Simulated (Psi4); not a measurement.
# SiH3I (SMILES [SiH3]I): MP2/def2-TZVP (core potential)

What is the vertical ionisation energy of SiH3I at MP2/def2-TZVP (core potential)? 

The results are computed with Psi4 1.11.

2 further runs of the same task are left out: 2 set aside as unsound or not needed.

## Step 1: The structure to begin with

SiH3I has 5 atoms, charge 0, and is taken as a singlet. As SMILES, `[SiH3]I`. The shape is that of a PBE0-D4/def2-TZVP optimisation.

Bond lengths: Si1–I2 2.439 Å, Si1–H3 1.481 Å, Si1–H4 1.481 Å, Si1–H5 1.481 Å. Angles: I2–Si1–H3 108.5°, I2–Si1–H4 108.5°, I2–Si1–H5 108.4°, H3–Si1–H4 110.5°, H3–Si1–H5 110.5°, H4–Si1–H5 110.5°.

## Step 2: The energy at MP2/def2-TZVP (core potential)

The input, run_ase.py:

```python
import numpy as np
from ase.calculators.psi4 import Psi4
from ase import Atoms

atoms = Atoms(['Si', 'I', 'H', 'H', 'H'], positions=[
    [-0.165600, 0.069300, -0.077300],
    [1.907700, -0.923300, 0.737800],
    [-1.144400, 0.089000, 1.033900],
    [-0.671300, -0.755700, -1.198400],
    [0.123500, 1.447000, -0.537300],
])
calc = Psi4(atoms=atoms, method='mp2', basis='def2-TZVP', memory='1600MB', num_threads=1, charge=0, multiplicity=1, label='h3isi', reference='rhf')
calc.psi4.set_options({'puream': True, 'e_convergence': 1e-09, 'd_convergence': 1e-08, 'scf_type': 'pk', 'num_frozen_docc': 9, 'mp2_type': 'conv'})
atoms.calc = calc

print(f'energy: {atoms.get_potential_energy():.6f} eV')
```

Launch:

```
$ python run_ase.py
```

h3isi.dat, cut to the lines that bear on the results:

```text
[...]
    !!!  WARNING: ECP capability is in beta. Please check occupations closely.  !!!
[...]
  Running in c1 symmetry.
[...]
  Nuclear repulsion =  103.891267766169136
[...]
  Multiplicity = 1
[...]
  Nalpha       = 21
  Nbeta        = 21
[...]
    Number of basis functions: 105
[...]
   @RHF iter   1:  -587.27103636434549   -3.12083e+00   5.11960e-03 DIIS/ADIIS
[...]
   @RHF iter  11:  -587.38527484724477   -1.47793e-12   2.58779e-09 DIIS
[...]
    Orbital Energies [Eh]
    ---------------------
    Doubly Occupied:
       1A    -68.818648     2A     -7.730966     3A     -6.166049
       4A     -5.583041     5A     -5.577215     6A     -5.577215
       7A     -4.272696     8A     -4.271712     9A     -4.271712
      10A     -2.278565    11A     -2.275411    12A     -2.275411
      13A     -2.268910    14A     -2.268910    15A     -0.904824
      16A     -0.719850    17A     -0.514641    18A     -0.514636
      19A     -0.449192    20A     -0.376024    21A     -0.376023
[...]
  @RHF Final Energy:  -587.38527484724477
   => Energetics <=
    Nuclear Repulsion Energy =            103.8912677661691362
    One-Electron Energy =               -1127.5697768757806898
    Two-Electron Energy =                 436.2932342623668092
    Total Energy =                       -587.3852748472447729
[...]
 Multipole Moments:
 ------------------------------------------------------------------------------------
     Multipole            Electronic (a.u.)      Nuclear  (a.u.)        Total (a.u.)
 ------------------------------------------------------------------------------------
 L = 1.  Multiply by 2.5417464519 to convert [e a0] to [Debye]
 Dipole X            :         35.4780717          -35.9529848           -0.4749131
 Dipole Y            :        -16.9854226           17.2127590            0.2273365
 Dipole Z            :         13.9477924          -14.1345210           -0.1867286
 Magnitude           :                                                    0.5586519
[...]
	SCS-MP2 Total Energy (a.u.)        :  -587.95173120081529
	SOS-MP2 Total Energy (a.u.)        :  -587.92642959965485
	SCSN-MP2 Total Energy (a.u.)       :  -587.73865938542690
[...]
	SOS-PI-MP2 Total Energy (a.u.)     :  -587.96805688830182
[...]
	MP2 Total Energy (a.u.)            :  -588.00233440313582
[...]
```

On the terminal:

```text
energy: -16000.358505 eV
```

Wall time 7.5 s (1 thread of AMD EPYC 9R45 (Zen 5), shared host); peak memory 0.7 GiB.

## Step 3: The doublet cation, same level

The input, input.inp:

```
memory 1600 mb

molecule molecule1 {
  1 2
  Si    -0.165600     0.069300    -0.077300
  I      1.907700    -0.923300     0.737800
  H     -1.144400     0.089000     1.033900
  H     -0.671300    -0.755700    -1.198400
  H      0.123500     1.447000    -0.537300
  symmetry c1
  no_reorient
  no_com
}

set basis def2-TZVP
set reference uhf
set puream true
set e_convergence 1e-09
set d_convergence 1e-08
set scf_type pk
set num_frozen_docc 9
set mp2_type conv
set maxiter 100

e = energy("mp2")
```

Launch:

```
$ psi4 input.inp input.out -n 1
```

input.out, cut to the lines that bear on the results:

```text
[...]
    !!!  WARNING: ECP capability is in beta. Please check occupations closely.  !!!
[...]
  Running in c1 symmetry.
[...]
  Nuclear repulsion =  103.891267766169136
[...]
  Multiplicity = 2
[...]
  Nalpha       = 21
  Nbeta        = 20
[...]
    Number of basis functions: 105
[...]
   @UHF iter   1:  -586.97107799186824   -2.82099e+00   3.99461e-03 DIIS/ADIIS
[...]
   @UHF iter  15:  -587.05001935008227   -6.82121e-12   7.23916e-09 DIIS
[...]
   @S^2 Observed:                7.609285818E-01
[...]
  @UHF Final Energy:  -587.05001935008227
   => Energetics <=
    Nuclear Repulsion Energy =            103.8912677661691362
    One-Electron Energy =               -1116.7465301656789052
    Two-Electron Energy =                 425.8052430494275313
    Total Energy =                       -587.0500193500822661
  UHF NO Occupations:
  HONO-2 :   19  A 1.9992299
  HONO-1 :   20  A 1.9962130
[...]
 Multipole Moments:
 ------------------------------------------------------------------------------------
     Multipole            Electronic (a.u.)      Nuclear  (a.u.)        Total (a.u.)
 ------------------------------------------------------------------------------------
 L = 1.  Multiply by 2.5417464519 to convert [e a0] to [Debye]
 Dipole X            :        -80.4127794           82.5468276            2.1340482
 Dipole Y            :         39.2517484          -40.3116377           -1.0598893
 Dipole Z            :        -30.6636751           31.4847270            0.8210519
 Magnitude           :                                                    2.5202486
[...]
	SCS-MP2 Total Energy (a.u.)        :  -587.58390260657666
	SOS-MP2 Total Energy (a.u.)        :  -587.52108077792150
	SCSN-MP2 Total Energy (a.u.)       :  -587.38171860538137
[...]
	SOS-PI-MP2 Total Energy (a.u.)     :  -587.59959101589470
[...]
	MP2 Total Energy (a.u.)            :  -587.63103602591366
[...]
```

Wall time 8.7 s (1 thread of AMD EPYC 9R45 (Zen 5), shared host); peak memory 0.7 GiB.

## Step 4: What came out

Level: MP2/def2-TZVP (core potential), 9 core orbitals frozen.

| quantity | value |
| --- | --- |
| singlet SiH3I: total energy | -588.00233 Eh |
| singlet SiH3I: HOMO energy (Hartree–Fock orbitals) | -10.23 eV |
| singlet SiH3I: LUMO energy (Hartree–Fock orbitals) | 2.34 eV |
| singlet SiH3I: HOMO–LUMO gap (Hartree–Fock orbitals) | 12.58 eV |
| singlet SiH3I: correlation energy (9 core orbitals frozen) | -617.1 mEh |
| doublet cation: total energy | -587.63104 Eh |
| doublet cation: HOMO energy (Hartree–Fock orbitals) (highest over α and β) | -17.06 eV |
| doublet cation: LUMO energy (Hartree–Fock orbitals) (lowest over α and β) | -8.11 eV |
| doublet cation: correlation energy (9 core orbitals frozen) | -581.0 mEh |
| doublet cation: ⟨S²⟩ of the reference determinant | 0.761 |
| vertical ionisation energy (to the doublet cation) | 10.104 eV |

In words: Removing an electron at fixed nuclei costs 10.10 eV (233 kcal/mol).
